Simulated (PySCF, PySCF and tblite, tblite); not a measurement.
# C₅H₅NO₂: telling isomers apart by computed NMR, part 2 of 4

PySCF and tblite. Atoms count from 0. The steps go on from the part before.

### Step 8. Couplings, isomer A, conformer 2: B3LYP/6-31G*+pcJ-1

What the job is given:

```
{"job": {"xc": "B3LYP", "basis": {"default": "6-31G*", "H": "pcJ-1"}, "nuclei": ["H", "F", "P", "Si", "B"], "kind": "j"}, "charge": 0, "multiplicity": 1}
C      2.509394    -0.191939    -0.259594
O      1.355428     0.616923    -0.083223
C      0.181062    -0.029622    -0.082034
O      0.066964    -1.219779    -0.219505
C     -0.932855     0.925345     0.109845
C     -2.208242     0.530519     0.149442
C     -2.632567    -0.808925     0.016680
N     -3.076554    -1.861214    -0.079514
H      3.360785     0.483076    -0.236588
H      2.580513    -0.929494     0.542404
H      2.459952    -0.718531    -1.214869
H     -0.654925     1.962664     0.216308
H     -3.013342     1.241464     0.290656
```

Log:

```text
coarse grid: 11768 points
cycle   1  E = -398.5674828790  dE =  1.393e+00  |g| = 9.898e-01  |ddm| = 3.838e+00
cycle   2  E = -397.8467199451  dE =  7.208e-01  |g| = 2.099e+00  |ddm| = 2.649e+00
cycle   3  E = -398.7400377309  dE = -8.933e-01  |g| = 3.675e-01  |ddm| = 2.049e+00
cycle   4  E = -398.7655949238  dE = -2.556e-02  |g| = 1.233e-01  |ddm| = 3.520e-01
cycle   5  E = -398.7684272584  dE = -2.832e-03  |g| = 2.787e-02  |ddm| = 1.110e-01
cycle   6  E = -398.7686032819  dE = -1.760e-04  |g| = 8.693e-03  |ddm| = 2.883e-02
cycle   7  E = -398.7686142390  dE = -1.096e-05  |g| = 5.051e-03  |ddm| = 9.488e-03
cycle   8  E = -398.7686194074  dE = -5.168e-06  |g| = 1.017e-03  |ddm| = 4.420e-03
final grid: 116312 points
cycle   9  E = -398.7029287767  dE = -2.678e-05  |g| = 6.150e-03  |ddm| = 2.245e-02
cycle  10  E = -398.7029172191  dE =  1.156e-05  |g| = 9.538e-03  |ddm| = 1.146e-02
cycle  11  E = -398.7029362960  dE = -1.908e-05  |g| = 2.883e-03  |ddm| = 8.490e-03
cycle  12  E = -398.7029380669  dE = -1.771e-06  |g| = 4.931e-04  |ddm| = 2.521e-03
cycle  13  E = -398.7029381140  dE = -4.709e-08  |g| = 1.296e-04  |ddm| = 4.605e-04
cycle  14  E = -398.7029381166  dE = -2.557e-09  |g| = 6.920e-05  |ddm| = 1.506e-04
cycle  15  E = -398.7029381175  dE = -8.896e-10  |g| = 2.491e-05  |ddm| = 6.525e-05
converged SCF energy = -398.7029381175

Indirect spin-spin couplings (Hz)
  i      j    bonds     total        FC       PSO       DSO        SD
  8 H    9 H    2    -11.119   -10.468     2.064    -2.715         -
  8 H   10 H    2    -11.087   -10.435     2.065    -2.717         -
  8 H   11 H    5     -0.198     0.001     0.542    -0.740         -
  8 H   12 H    6     -0.189     0.115     0.649    -0.953         -
  9 H   10 H    2    -13.704   -13.236     1.857    -2.325         -
  9 H   11 H    5     -0.219     0.145     0.832    -1.196         -
  9 H   12 H    6     -0.608    -0.280     0.668    -0.996         -
 10 H   11 H    5     -0.220     0.144     0.833    -1.197         -
 10 H   12 H    6     -0.607    -0.279     0.668    -0.997         -
 11 H   12 H    3     12.481    12.774     0.195    -0.488         -
```

Run time: 13 s. Hardware: 1 thread of Arm Neoverse V2, shared host.

This run: HOMO -7.81 eV, LUMO -2.46 eV; dipole 4.95 D.

### Step 9. Averages, isomer A: properties at WP04/pcSseg-1 in tetrahydrofuran

What the job is given:

```
{"job": {"study": "conf", "smiles": "COC(=O)/C=C\\C#N", "search": {"seed": 9039, "n_embed": 90, "ff_keep": 18, "window": 2.5, "nmax": 5, "temps": [250, 298.15, 350], "t_ref": 298.15, "order": 0.0005}, "level": {"nmr": {"xc": "WP04", "basis": "pcSseg-1", "solvent": "tetrahydrofuran"}, "sp": {"xc": "PBE0", "basis": "def2-SVP", "solvent": "tetrahydrofuran"}, "j": {"xc": "B3LYP", "basis": {"default": "6-31G*", "H": "pcJ-1"}, "nuclei": ["H", "F", "P", "Si", "B"]}}, "kind": "conf"}, "charge": 0, "multiplicity": 1}
C      2.509394    -0.191939    -0.259594
O      1.355428     0.616923    -0.083223
C      0.181062    -0.029622    -0.082034
O      0.066964    -1.219779    -0.219505
C     -0.932855     0.925345     0.109845
C     -2.208242     0.530519     0.149442
C     -2.632567    -0.808925     0.016680
N     -3.076554    -1.861214    -0.079514
H      3.360785     0.483076    -0.236588
H      2.580513    -0.929494     0.542404
H      2.459952    -0.718531    -1.214869
H     -0.654925     1.962664     0.216308
H     -3.013342     1.241464     0.290656
```

Log:

```text
conformer  sym    E(xTB)   E(DFT)   G(298.15 K)  weight  dipole/D
    1     Cs      0.000    0.700    0.579   0.2734    2.118
    2     Cs      0.236    0.000    0.000   0.7266    6.209

mean shielding (ppm) by class
class atoms           250 K   298.15 K      350 K
  0 C  0            117.432    117.477    117.515
  1 O  1             113.48    114.141    114.704
  2 C  2              1.072      1.115      1.151
  3 O  3            -83.878    -85.271    -86.459
  4 C  4             25.585     25.585     25.585
  5 C  5             56.862     56.892     56.917
  6 C  6             55.164     55.153     55.143
  7 N  7            -59.393    -59.337    -59.288
  8 H  8,9,10        27.883     27.882     27.881
  9 H  11            25.098     25.105     25.111
 10 H  12            25.806     25.801     25.797
```

The search (ETKDG and KDG, MMFF94s, GFN2-xTB) embedded 90 structures, kept 2 distinct ones after the force field and 2 after xTB; 2 were carried on (window 2.5 kcal/mol at the search's own energies). Energies: PBE0/def2-SVP in tetrahydrofuran with D3(BJ).

Conformer by conformer (298 K):

| no. | group | mirror pair | ΔE xTB | ΔE DFT | ΔG | weight (%) | μ (D) | C0–O1–C2–O3 (°) | O1–C2–C4–C5 (°) | A, B, C (GHz) |
| --- | --- | --- | --- | --- | --- | --- | --- | --- | --- | --- |
| 1 | Cs | no | 0.00 | 0.70 | 0.58 | 27.3 | 2.12 | 0 | 0 | 3.43, 1.72, 1.16 |
| 2 | Cs | no | 0.24 | 0.00 | 0.00 | 72.7 | 6.21 | 0 | -180 | 5.68, 1.22, 1.01 |

Energies in kcal/mol. ΔG holds xTB vibrations and rotation, symmetry numbers and mirror pairs.

Weights (%) by temperature:

| no. | 250 K | 298 K | 350 K |
| --- | --- | --- | --- |
| 2 | 77.2 | 72.7 | 68.8 |
| 1 | 22.8 | 27.3 | 31.2 |

How the weights hang on the way they are made:

| scheme | 2 | 1 | mean μ (D) |
| --- | --- | --- | --- |
| DFT free energy | 73 | 27 | 5.09 |
| DFT energy, symmetry counted | 77 | 23 | 5.25 |
| DFT energy alone | 77 | 23 | 5.25 |
| xTB energy, symmetry counted | 40 | 60 | 3.76 |
| xTB free energy | 35 | 65 | 3.57 |
| lowest conformer only | 100 | 0 | 6.21 |
| equal weights | 50 | 50 | 4.16 |

Shifts against references run at the same level (¹H TMS 31.98, ¹³C TMS 175.8 ppm of shielding), by class of atoms, at 298 K:

| atoms | environment | no. 2 | no. 1 | average |
| --- | --- | --- | --- | --- |
| C2 | ester carbonyl carbon | 174.9 | 174.0 | 174.7 |
| C4 | α carbon of a C=C–C=O unit | 150.2 | 150.2 | 150.2 |
| C6 | nitrile carbon | 120.6 | 120.8 | 120.6 |
| C5 | β carbon of a C=C–C=O unit | 119.1 | 118.4 | 118.9 |
| C0 | methyl carbon bonded to O | 58.6 | 57.6 | 58.3 |
| H11 | hydrogen on an α carbon of a C=C–C=O unit | 6.92 | 6.76 | 6.88 |
| H12 | hydrogen on a β carbon of a C=C–C=O unit | 6.15 | 6.26 | 6.18 |
| H8, H9, H10 | hydrogen on a methyl carbon bonded to O | 4.09 | 4.12 | 4.10 |
| O3 | ester carbonyl oxygen | -76.9 (σ) | -107.6 (σ) | -85.3 (σ) |
| O1 | ester alkoxy oxygen | 110.2 (σ) | 124.7 (σ) | 114.1 (σ) |
| N7 | nitrile nitrogen | -59.7 (σ) | -58.4 (σ) | -59.3 (σ) |

Couplings (Hz, B3LYP/6-31G*+pcJ-1; one pair named for each class), from conformers that hold 100 % of the weight:

| pair | bonds | no. 2 | no. 1 | average |
| --- | --- | --- | --- | --- |
| H8–H9 | 2 | -12.0 | -11.8 | -11.9 |
| H11–H12 | 3 | 12.5 | 13.1 | 12.7 |

Effective distances for nuclear Overhauser effects, ⟨r⁻⁶⟩^(−1/6) over all pairs of two classes (Å): H11···H12 2.46.

### Step 10. GFN2-xTB relaxation, isomer B, conformer 1

What the job is given:

```
{"job": {"xc": "GFN2-xTB", "basis": "xTB", "kind": "relax"}, "charge": 0, "multiplicity": 1}
C     -2.563500     0.616800     0.065400
O     -1.173200     0.889400     0.060600
C     -0.392800    -0.229300    -0.041400
O     -0.790900    -1.369500    -0.155100
C      1.010200     0.186600    -0.019600
C      1.962800    -0.744800    -0.130800
C      3.344500    -0.397300    -0.120200
N      4.472000    -0.104300    -0.101600
H     -2.839800    -0.017500     0.917100
H     -2.875500     0.152100    -0.873200
H     -3.100400     1.571900     0.161500
H      1.223800     1.242900     0.070300
H      1.718400    -1.796400    -0.212900
```

Log:

```text
step      E/eV     max force
  0    -659.58944    2.315
  1    -659.55049    5.995
  2    -659.65791    0.632
  3    -659.66430    0.563
  4    -659.66834    0.172
  5    -659.67100    0.176
  6    -659.67342    0.132
  7    -659.67479    0.068
  8    -659.67530    0.050
  9    -659.67555    0.043
 10    -659.67571    0.036
 11    -659.67571    0.036
 12    -659.67579    0.032
 13    -659.67589    0.043
 14    -659.67594    0.076
 15    -659.67607    0.052
 16    -659.67622    0.041
 17    -659.67636    0.026
 18    -659.67641    0.020
 19    -659.67650    0.020
 20    -659.67655    0.016
 21    -659.67659    0.018
 22    -659.67662    0.014
 23    -659.67665    0.019
 24    -659.67668    0.017
 25    -659.67671    0.016
 26    -659.67673    0.014
 27    -659.67675    0.013
 28    -659.67677    0.016
 29    -659.67680    0.017
 30    -659.67682    0.012
 31    -659.67683    0.008
 32    -659.67684    0.009
 33    -659.67685    0.010
 34    -659.67686    0.013
 35    -659.67688    0.014
 36    -659.67690    0.012
 37    -659.67692    0.013
 38    -659.67694    0.013
 39    -659.67696    0.009
 40    -659.67697    0.009
 41    -659.67697    0.005
 42    -659.67698    0.006
 43    -659.67698    0.004
```

Hardware: 1 thread of Arm Neoverse V2, shared host.

Gain 0.088 eV; displacement 0.03 Å root mean square.

GFN2-xTB relaxation, isomer B, conformer 2:

What the job is given:

```
{"job": {"xc": "GFN2-xTB", "basis": "xTB", "kind": "relax"}, "charge": 0, "multiplicity": 1}
C     -2.410900     0.303300    -0.188400
O     -1.069400     0.028400     0.158200
C     -0.156900     0.357300    -0.784000
O     -0.419200     0.869300    -1.880500
C      1.213900     0.048900    -0.366200
C      1.533300    -0.499000     0.802800
C      2.888000    -0.771500     1.144900
N      3.996300    -0.994500     1.430700
H     -2.551900     1.376200    -0.351300
H     -3.062900    -0.002000     0.649300
H     -2.712400    -0.265700    -1.077400
H      1.965400     0.302600    -1.110500
H      0.782400    -0.752700     1.554800
```

Log:

```text
step      E/eV     max force
  0    -659.52732    2.475
  1    -659.45105    6.665
  2    -659.59548    1.680
  3    -659.59033    1.993
  4    -659.62304    0.274
  5    -659.62557    0.188
  6    -659.62942    0.216
  7    -659.63119    0.151
  8    -659.63207    0.057
  9    -659.63235    0.046
 10    -659.63248    0.031
 11    -659.63248    0.031
 12    -659.63252    0.038
 13    -659.63257    0.034
 14    -659.63258    0.085
 15    -659.63263    0.030
 16    -659.63267    0.034
 17    -659.63273    0.061
 18    -659.63281    0.056
 19    -659.63293    0.031
 20    -659.63306    0.042
 21    -659.63316    0.038
 22    -659.63322    0.024
 23    -659.63327    0.026
 24    -659.63333    0.035
 25    -659.63338    0.040
 26    -659.63342    0.024
 27    -659.63345    0.014
 28    -659.63347    0.023
 29    -659.63350    0.031
 30    -659.63352    0.025
 31    -659.63353    0.012
 32    -659.63355    0.014
 33    -659.63357    0.023
 34    -659.63360    0.027
 35    -659.63363    0.018
 36    -659.63364    0.008
 37    -659.63365    0.006
 38    -659.63365    0.006
 39    -659.63365    0.002
```

The energy fell by 0.106 eV, and the atoms moved 0.03 Å (root mean square).

### Step 11. Shieldings, isomer B, conformer 1: WP04/pcSseg-1 in tetrahydrofuran

What the job is given:

```
{"job": {"xc": "WP04", "basis": "pcSseg-1", "solvent": "tetrahydrofuran", "kind": "nmr", "pop": false}, "charge": 0, "multiplicity": 1}
C     -2.592738     0.609546     0.065593
O     -1.195908     0.867854     0.068978
C     -0.398800    -0.199370    -0.042792
O     -0.794514    -1.333618    -0.142615
C      1.025293     0.203186    -0.026063
C      1.986018    -0.719746    -0.124951
C      3.357918    -0.409129    -0.115430
N      4.478033    -0.164823    -0.108460
H     -2.859267    -0.042139     0.900303
H     -2.885088     0.122157    -0.866826
H     -3.080817     1.575597     0.162490
H      1.230491     1.258721     0.068396
H      1.724990    -1.767750    -0.218518
```

Log:

```text
coarse grid: 11768 points
cycle   1  E = -407.0089986407  dE =  1.315e+00  |g| = 1.304e+00  |ddm| = 3.486e+00
cycle   2  E = -406.0811955830  dE =  9.278e-01  |g| = 2.472e+00  |ddm| = 2.927e+00
cycle   3  E = -407.2596404434  dE = -1.178e+00  |g| = 4.861e-01  |ddm| = 2.369e+00
cycle   4  E = -407.3029065831  dE = -4.327e-02  |g| = 1.953e-01  |ddm| = 3.932e-01
cycle   5  E = -407.3091946766  dE = -6.288e-03  |g| = 5.266e-02  |ddm| = 1.334e-01
cycle   6  E = -407.3096807405  dE = -4.861e-04  |g| = 2.378e-02  |ddm| = 4.492e-02
cycle   7  E = -407.3097850050  dE = -1.043e-04  |g| = 7.669e-03  |ddm| = 1.768e-02
cycle   8  E = -407.3097964292  dE = -1.142e-05  |g| = 1.649e-03  |ddm| = 5.427e-03
cycle   9  E = -407.3097970654  dE = -6.362e-07  |g| = 4.018e-04  |ddm| = 1.547e-03
final grid: 116312 points
cycle  10  E = -407.4090022815  dE = -4.457e-05  |g| = 1.079e-02  |ddm| = 3.409e-02
cycle  11  E = -407.4089678785  dE =  3.440e-05  |g| = 1.749e-02  |ddm| = 1.704e-02
cycle  12  E = -407.4090241141  dE = -5.624e-05  |g| = 2.484e-03  |ddm| = 1.137e-02
cycle  13  E = -407.4090251950  dE = -1.081e-06  |g| = 6.915e-04  |ddm| = 1.777e-03
cycle  14  E = -407.4090252745  dE = -7.950e-08  |g| = 2.510e-04  |ddm| = 5.296e-04
cycle  15  E = -407.4090252863  dE = -1.185e-08  |g| = 9.685e-05  |ddm| = 2.184e-04
cycle  16  E = -407.4090252879  dE = -1.568e-09  |g| = 4.454e-05  |ddm| = 8.247e-05
cycle  17  E = -407.4090252883  dE = -3.962e-10  |g| = 7.251e-06  |ddm| = 3.005e-05
converged SCF energy = -407.4090252883

GIAO shielding tensors (ppm)
atom      isotropic    diamagn.    paramagn.     s11        s22        s33       span
  0 C      116.866     243.204    -126.338     86.860     99.603    164.135     77.275
  1 O      112.054     404.170    -292.116    -73.699    197.198    212.663    286.362
  2 C       -0.505     252.483    -252.987    -95.840     36.734     57.592    153.432
  3 O      -72.145     406.619    -478.764   -316.866   -227.679    328.109    644.975
  4 C       24.024     254.775    -230.750    -97.028     37.369    131.733    228.761
  5 C       55.658     252.759    -197.101    -56.978     69.554    154.397    211.375
  6 C       54.209     259.054    -204.845    -64.608    -61.906    289.141    353.749
  7 N      -53.034     340.205    -393.239   -192.223   -188.901    222.020    414.243
  8 H       27.832      28.549      -0.717     24.604     25.830     33.063      8.459
  9 H       27.832      28.456      -0.624     24.605     25.830     33.062      8.458
 10 H       27.950      27.314       0.636     24.502     26.547     32.801      8.299
 11 H       25.157      32.657      -7.500     22.093     23.284     30.095      8.002
 12 H       25.360      29.472      -4.112     22.385     25.091     28.603      6.218
```

Run time: 15 s. Hardware: 1 thread of Arm Neoverse V2, shared host.

Key values: HOMO -9.77 eV, LUMO -4.80 eV; dipole 5.02 D.

### Step 12. Single-point energy, isomer B, conformer 1: PBE0/def2-SVP in tetrahydrofuran

The job, as its differences from that of step 11:

```diff
@@ -1,2 +1,2 @@
-{"job": {"xc": "WP04", "basis": "pcSseg-1", "solvent": "tetrahydrofuran", "kind": "nmr", "pop": false}, "charge": 0, "multiplicity": 1}
+{"job": {"xc": "PBE0", "basis": "def2-SVP", "solvent": "tetrahydrofuran", "kind": "sp"}, "charge": 0, "multiplicity": 1}
 C     -2.592738     0.609546     0.065593
```

Log:

```text
coarse grid: 11768 points
cycle   1  E = -397.7472111143  dE =  1.317e+00  |g| = 8.844e-01  |ddm| = 4.103e+00
cycle   2  E = -397.3755293819  dE =  3.717e-01  |g| = 1.624e+00  |ddm| = 2.350e+00
cycle   3  E = -397.8931537542  dE = -5.176e-01  |g| = 2.194e-01  |ddm| = 1.694e+00
cycle   4  E = -397.9016743893  dE = -8.521e-03  |g| = 8.229e-02  |ddm| = 2.290e-01
cycle   5  E = -397.9029104410  dE = -1.236e-03  |g| = 1.376e-02  |ddm| = 6.203e-02
cycle   6  E = -397.9029522075  dE = -4.177e-05  |g| = 4.706e-03  |ddm| = 1.664e-02
cycle   7  E = -397.9029565118  dE = -4.304e-06  |g| = 2.027e-03  |ddm| = 4.760e-03
final grid: 116312 points
cycle   8  E = -397.9692727598  dE = -1.050e-05  |g| = 1.255e-02  |ddm| = 3.236e-02
cycle   9  E = -397.9692262702  dE =  4.649e-05  |g| = 2.007e-02  |ddm| = 2.706e-02
cycle  10  E = -397.9693028067  dE = -7.654e-05  |g| = 2.452e-03  |ddm| = 1.706e-02
cycle  11  E = -397.9693040223  dE = -1.216e-06  |g| = 4.411e-04  |ddm| = 1.979e-03
cycle  12  E = -397.9693040603  dE = -3.805e-08  |g| = 1.095e-04  |ddm| = 4.085e-04
cycle  13  E = -397.9693040622  dE = -1.858e-09  |g| = 6.131e-05  |ddm| = 1.185e-04
cycle  14  E = -397.9693040630  dE = -7.683e-10  |g| = 1.998e-05  |ddm| = 5.834e-05
converged SCF energy = -397.9693040630
```

Wall time 5.5 s (1 thread of Arm Neoverse V2, shared host).

In short: HOMO -8.53 eV, LUMO -2.51 eV; dipole 4.82 D.

### Step 13. Shieldings, isomer B, conformer 2: WP04/pcSseg-1 in tetrahydrofuran

What the job is given:

```
{"job": {"xc": "WP04", "basis": "pcSseg-1", "solvent": "tetrahydrofuran", "kind": "nmr", "pop": false}, "charge": 0, "multiplicity": 1}
C     -2.417677     0.301096    -0.179020
O     -1.060267     0.033515     0.142920
C     -0.161945     0.363704    -0.794721
O     -0.452478     0.857695    -1.854523
C      1.227546     0.056137    -0.388188
C      1.545372    -0.489495     0.789099
C      2.873824    -0.774866     1.158471
N      3.950409    -1.012724     1.472361
H     -2.560263     1.367855    -0.362828
H     -3.002558    -0.021631     0.678181
H     -2.710461    -0.250755    -1.074450
H      1.978827     0.308698    -1.123264
H      0.785281    -0.738744     1.518235
```

Log:

```text
coarse grid: 11768 points
cycle   1  E = -407.0063135821  dE =  1.313e+00  |g| = 1.306e+00  |ddm| = 3.490e+00
cycle   2  E = -406.0668120689  dE =  9.395e-01  |g| = 2.480e+00  |ddm| = 2.929e+00
cycle   3  E = -407.2560659035  dE = -1.189e+00  |g| = 4.917e-01  |ddm| = 2.356e+00
cycle   4  E = -407.3010026539  dE = -4.494e-02  |g| = 1.974e-01  |ddm| = 4.255e-01
cycle   5  E = -407.3073940246  dE = -6.391e-03  |g| = 5.687e-02  |ddm| = 1.393e-01
cycle   6  E = -407.3079311235  dE = -5.371e-04  |g| = 2.798e-02  |ddm| = 4.929e-02
cycle   7  E = -407.3080838015  dE = -1.527e-04  |g| = 6.917e-03  |ddm| = 1.940e-02
cycle   8  E = -407.3080925611  dE = -8.760e-06  |g| = 1.951e-03  |ddm| = 5.143e-03
final grid: 116312 points
cycle   9  E = -407.4077652507  dE = -3.898e-05  |g| = 1.173e-02  |ddm| = 3.165e-02
cycle  10  E = -407.4077150455  dE =  5.021e-05  |g| = 1.982e-02  |ddm| = 1.956e-02
cycle  11  E = -407.4077909681  dE = -7.592e-05  |g| = 3.719e-03  |ddm| = 1.375e-02
cycle  12  E = -407.4077936233  dE = -2.655e-06  |g| = 8.096e-04  |ddm| = 2.524e-03
cycle  13  E = -407.4077937429  dE = -1.196e-07  |g| = 2.316e-04  |ddm| = 5.871e-04
cycle  14  E = -407.4077937519  dE = -8.959e-09  |g| = 1.247e-04  |ddm| = 2.194e-04
cycle  15  E = -407.4077937549  dE = -3.009e-09  |g| = 4.046e-05  |ddm| = 9.756e-05
cycle  16  E = -407.4077937552  dE = -3.090e-10  |g| = 9.226e-06  |ddm| = 2.921e-05
converged SCF energy = -407.4077937552

GIAO shielding tensors (ppm)
atom      isotropic    diamagn.    paramagn.     s11        s22        s33       span
  0 C      117.275     243.002    -125.727     86.759    100.605    164.461     77.702
  1 O      129.982     406.203    -276.221    -68.285    223.565    234.666    302.951
  2 C        1.290     252.424    -251.134    -94.640     36.530     61.979    156.619
  3 O     -111.333     405.249    -516.583   -391.665   -244.005    301.670    693.335
  4 C       23.912     253.889    -229.977    -96.643     41.071    127.308    223.951
  5 C       55.393     253.184    -197.791    -59.281     72.489    152.971    212.252
  6 C       54.353     259.036    -204.684    -63.749    -62.368    289.175    352.924
  7 N      -54.775     340.160    -394.935   -193.901   -187.161    216.738    410.639
  8 H       27.880      28.366      -0.486     24.639     25.734     33.267      8.629
  9 H       27.974      28.220      -0.246     24.387     26.631     32.903      8.515
 10 H       27.881      28.361      -0.479     24.638     25.734     33.272      8.634
 11 H       25.232      30.296      -5.064     22.487     23.453     29.757      7.270
 12 H       25.448      31.044      -5.597     21.998     25.098     29.247      7.248
```

It took 15 s on 1 thread of Arm Neoverse V2, shared host.

Key values: HOMO -9.78 eV, LUMO -4.80 eV; dipole 4.74 D.

### Step 14. Single-point energy, isomer B, conformer 2: PBE0/def2-SVP in tetrahydrofuran

The job, as its differences from that of step 13:

```diff
@@ -1,2 +1,2 @@
-{"job": {"xc": "WP04", "basis": "pcSseg-1", "solvent": "tetrahydrofuran", "kind": "nmr", "pop": false}, "charge": 0, "multiplicity": 1}
+{"job": {"xc": "PBE0", "basis": "def2-SVP", "solvent": "tetrahydrofuran", "kind": "sp"}, "charge": 0, "multiplicity": 1}
 C     -2.417677     0.301096    -0.179020
```

Log:

```text
coarse grid: 11768 points
cycle   1  E = -397.7444904274  dE =  1.316e+00  |g| = 8.870e-01  |ddm| = 4.111e+00
cycle   2  E = -397.3642410048  dE =  3.802e-01  |g| = 1.636e+00  |ddm| = 2.381e+00
cycle   3  E = -397.8911722841  dE = -5.269e-01  |g| = 2.240e-01  |ddm| = 1.715e+00
cycle   4  E = -397.9001643636  dE = -8.992e-03  |g| = 8.283e-02  |ddm| = 2.449e-01
cycle   5  E = -397.9014090746  dE = -1.245e-03  |g| = 1.568e-02  |ddm| = 6.505e-02
cycle   6  E = -397.9014576539  dE = -4.858e-05  |g| = 6.891e-03  |ddm| = 1.880e-02
cycle   7  E = -397.9014674394  dE = -9.785e-06  |g| = 2.352e-03  |ddm| = 6.292e-03
final grid: 116312 points
cycle   8  E = -397.9680779917  dE = -1.044e-05  |g| = 1.257e-02  |ddm| = 3.563e-02
cycle   9  E = -397.9680262545  dE =  5.174e-05  |g| = 2.073e-02  |ddm| = 2.729e-02
cycle  10  E = -397.9681080480  dE = -8.179e-05  |g| = 2.574e-03  |ddm| = 1.744e-02
cycle  11  E = -397.9681093843  dE = -1.336e-06  |g| = 4.153e-04  |ddm| = 2.067e-03
cycle  12  E = -397.9681094176  dE = -3.324e-08  |g| = 1.135e-04  |ddm| = 4.095e-04
cycle  13  E = -397.9681094194  dE = -1.874e-09  |g| = 6.774e-05  |ddm| = 1.252e-04
cycle  14  E = -397.9681094204  dE = -9.420e-10  |g| = 1.807e-05  |ddm| = 6.300e-05
converged SCF energy = -397.9681094204
```

It took 5.8 s on 1 thread of Arm Neoverse V2, shared host.

This run: HOMO -8.53 eV, LUMO -2.50 eV; dipole 4.52 D.

[end of part 2 of 4]
